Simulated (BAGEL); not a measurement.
# One shape, several levels: GeBrCl (SMILES [Cl][Ge][Br])

Aim: a comparison of 3 runs (HF/STO-3G, HF/3-21G, HF/6-31G*) of GeBrCl. 

Program for the calculation: BAGEL 1.2.2.

### 1 Starting point

GeBrCl: 3 atoms, total charge 0, spin state singlet. As SMILES, `[Cl][Ge][Br]`. The Ge2–Br3 distance was set to 3.044 Å, away from the relaxed value.

Bond lengths: Cl1–Ge2 2.181 Å. A long bond or contact: Ge2–Br3 3.044 Å.

### 2 The energy at HF/STO-3G (density fitting with qzvpp-jkfit) (run 1)

File input.json:

```json
{ "bagel" : [

{
  "title" : "molecule",
  "basis" : "sto-3g",
  "df_basis" : "qzvpp-jkfit",
  "angstrom" : "true",
  "geometry" : [
    { "atom" : "Cl", "xyz" : [       0.034771,       2.221604,       0.251344 ] },
    { "atom" : "Ge", "xyz" : [      -1.232929,       0.664104,      -0.599856 ] },
    { "atom" : "Br", "xyz" : [       0.423000,      -1.809000,       0.040000 ] }
  ]
},

{
  "title" : "hf"
},

{
  "title" : "print",
  "file" : "orbitals.molden",
  "orbitals" : "true"
}

]}
```

Launch:

```
$ BAGEL_NUM_THREADS=1 BAGEL input.json > input.out
```

The log of the run:

```text
* using 1 threads per process

  ===============================================================
  ===============================================================

  *** Geometry ***

  { "atom" : "Cl", "xyz" : [      0.065708,      4.198223,      0.474971 ] },
  { "atom" : "Ge", "xyz" : [     -2.329898,      1.254975,     -1.133564 ] },
  { "atom" : "Br", "xyz" : [      0.799354,     -3.418515,      0.075589 ] },

  Number of auxiliary basis functions:      660

  Since a DF basis is specified, we compute 2- and 3-index integrals:
    o Being stored without compression. Storage requirement is 0.011 GB

  Number of basis functions:       45
  Number of electrons      :       84

    * METHOD: MOLECULE                             0.36

  *** RHF ***

  === Nuclear Repulsion ===
   404.3185422294

      * DIIS with orbital gradients will be used.

  === RHF iteration (sto-3g) ===
      0      -5050.85778253          0.00775260           0.11
      1      -5050.96121981          0.00436081           0.10
      2      -5050.98155991          0.00076985           0.10
      3      -5050.98322287          0.00032554           0.10
      4      -5050.98359542          0.00010352           0.10
      5      -5050.98363009          0.00001308           0.10
      6      -5050.98363049          0.00000333           0.10
      7      -5050.98363052          0.00000065           0.10
      8      -5050.98363052          0.00000019           0.10
      9      -5050.98363052          0.00000006           0.10
     10      -5050.98363052          0.00000002           0.10
     11      -5050.98363052          0.00000000           0.10
    * SCF iteration converged.

    * Permanent dipole moment:
           (    1.519669,    -0.961601,     0.724175) a.u.

    * METHOD: HF                                   1.45

    * METHOD: PRINT                                0.01

  ===============================================================
```

Wall time 1.9 s (1 thread of Arm Neoverse V1, shared host); peak memory 0.11 GiB.

### 3 A single-point energy at HF/3-21G (density fitting with qzvpp-jkfit) (run 2)

Edit input.json of step 2 so:

```diff
@@ -4,5 +4,5 @@
   "title" : "molecule",
-  "basis" : "sto-3g",
+  "basis" : "3-21g",
   "df_basis" : "qzvpp-jkfit",
-  "angstrom" : "true",
+  "angstrom" : true,
   "geometry" : [
@@ -21,3 +21,3 @@
   "file" : "orbitals.molden",
-  "orbitals" : "true"
+  "orbitals" : true
 }
```

Launch:

```
$ BAGEL_NUM_THREADS=1 BAGEL input.json > input.out
```

The log of the run:

```text
* using 1 threads per process

  ===============================================================
  ===============================================================

  *** Geometry ***

  { "atom" : "Cl", "xyz" : [      0.065708,      4.198223,      0.474971 ] },
  { "atom" : "Ge", "xyz" : [     -2.329898,      1.254975,     -1.133564 ] },
  { "atom" : "Br", "xyz" : [      0.799354,     -3.418515,      0.075589 ] },

  Number of auxiliary basis functions:      660

  Since a DF basis is specified, we compute 2- and 3-index integrals:
    o Being stored without compression. Storage requirement is 0.017 GB

  Number of basis functions:       57
  Number of electrons      :       84

    * METHOD: MOLECULE                             0.37

  *** RHF ***

  === Nuclear Repulsion ===
   404.3185422294

      * DIIS with orbital gradients will be used.

  === RHF iteration (3-21g) ===
      0      -5082.61778516          0.01006610           0.15
      1      -5082.70184754          0.00591297           0.14
      2      -5082.72675119          0.00065145           0.14
      3      -5082.72763304          0.00025186           0.14
      4      -5082.72777600          0.00010829           0.14
      5      -5082.72780278          0.00003593           0.13
      6      -5082.72780549          0.00001039           0.14
      7      -5082.72780571          0.00000312           0.14
      8      -5082.72780573          0.00000110           0.14
      9      -5082.72780573          0.00000035           0.14
     10      -5082.72780573          0.00000014           0.14
     11      -5082.72780573          0.00000006           0.14
     12      -5082.72780573          0.00000003           0.14
     13      -5082.72780573          0.00000001           0.13
     14      -5082.72780573          0.00000000           0.14
    * SCF iteration converged.

    * Permanent dipole moment:
           (    1.915387,    -1.245981,     0.909189) a.u.

    * METHOD: HF                                   2.39

    * METHOD: PRINT                                0.01

  ===============================================================
```

Run time: 2.9 s. Hardware: 1 thread of Arm Neoverse V1, shared host; peak memory 0.13 GiB.

### 4 The energy at HF/6-31G(d) (density fitting with qzvpp-jkfit, spherical functions) (run 3)

File calc.json:

```json
{ "bagel" : [

{
  "title" : "molecule",
  "basis" : "6-31gs.json",
  "df_basis" : "qzvpp-jkfit",
  "angstrom" : true,
  "geometry" : [
    { "atom" : "Cl", "xyz" : [    0.034771,    2.221604,    0.251344 ] },
    { "atom" : "Ge", "xyz" : [   -1.232929,    0.664104,   -0.599856 ] },
    { "atom" : "Br", "xyz" : [    0.423000,   -1.809000,    0.040000 ] }
  ]
},
{
  "title" : "hf",
  "charge" : 0
},
{
  "title" : "print",
  "file" : "orbitals.molden",
  "orbitals" : true
}

]}
```

The basis set 6-31G* is read from a file made from the Basis Set Exchange's data (not shown).

Launch:

```
$ BAGEL_NUM_THREADS=1 BAGEL calc.json > calc.out
```

The log of the run:

```text
* using 1 threads per process

  ===============================================================
  ===============================================================

  *** Geometry ***

  { "atom" : "Cl", "xyz" : [      0.065708,      4.198223,      0.474971 ] },
  { "atom" : "Ge", "xyz" : [     -2.329898,      1.254975,     -1.133564 ] },
  { "atom" : "Br", "xyz" : [      0.799354,     -3.418515,      0.075589 ] },

  Number of auxiliary basis functions:      660

  Since a DF basis is specified, we compute 2- and 3-index integrals:
    o Being stored without compression. Storage requirement is 0.036 GB

  Number of basis functions:       82
  Number of electrons      :       84

    * METHOD: MOLECULE                             0.52

  *** RHF ***

  === Nuclear Repulsion ===
   404.3185422294

      * DIIS with orbital gradients will be used.

  === RHF iteration (6-31gs.json) ===
      0      -5106.59839649          0.00831293           0.21
      1      -5106.67199399          0.00625075           0.20
      2      -5106.70182627          0.00074553           0.21
      3      -5106.70294233          0.00033674           0.20
      4      -5106.70326506          0.00012162           0.20
      5      -5106.70331048          0.00004599           0.20
      6      -5106.70331821          0.00001701           0.19
      7      -5106.70331925          0.00000540           0.20
      8      -5106.70331931          0.00000257           0.21
      9      -5106.70331933          0.00000104           0.20
     10      -5106.70331933          0.00000031           0.21
     11      -5106.70331933          0.00000012           0.21
     12      -5106.70331933          0.00000005           0.21
     13      -5106.70331933          0.00000002           0.21
     14      -5106.70331933          0.00000001           0.21
    * SCF iteration converged.

    * Permanent dipole moment:
           (    1.832515,    -1.821981,     0.803890) a.u.

    * METHOD: HF                                   3.52

    * METHOD: PRINT                                0.02

  ===============================================================
```

Run time: 4.2 s. Hardware: 1 thread of Arm Neoverse V1, shared host; peak memory 0.17 GiB.

### 5 The series

```tsv
run	level	energy (Eh)	dipole moment (D)	HOMO energy (eV)	LUMO energy (eV)	wall time
1	HF/STO-3G (density fitting with qzvpp-jkfit)	-5050.983631	4.93	-6.40	2.16	1.9 s
2	HF/3-21G (density fitting with qzvpp-jkfit)	-5082.727806	6.25	-9.64	-1.43	2.9 s
3	HF/6-31G* (density fitting with qzvpp-jkfit, spherical functions)	-5106.703319	6.88	-9.88	-1.38	4.2 s
```

### 6 Summary of results

| quantity | value |
| --- | --- |
| run 3: total energy | -5106.70332 Eh |
| run 3: dipole moment | 6.88 D |
| run 3: HOMO energy | -9.88 eV |
| run 3: LUMO energy | -1.38 eV |
| run 3: HOMO–LUMO gap | 8.51 eV |

In words: The dipole moment runs from 4.93 D (HF/STO-3G) to 6.88 D (HF/6-31G*). The HOMO–LUMO gap runs from 8.21 eV (HF/3-21G) to 8.56 eV (HF/STO-3G). In run 1 the basis is minimal, so dipoles, gaps and forces are rough. All runs together took 9.1 s, the longest 4.2 s.
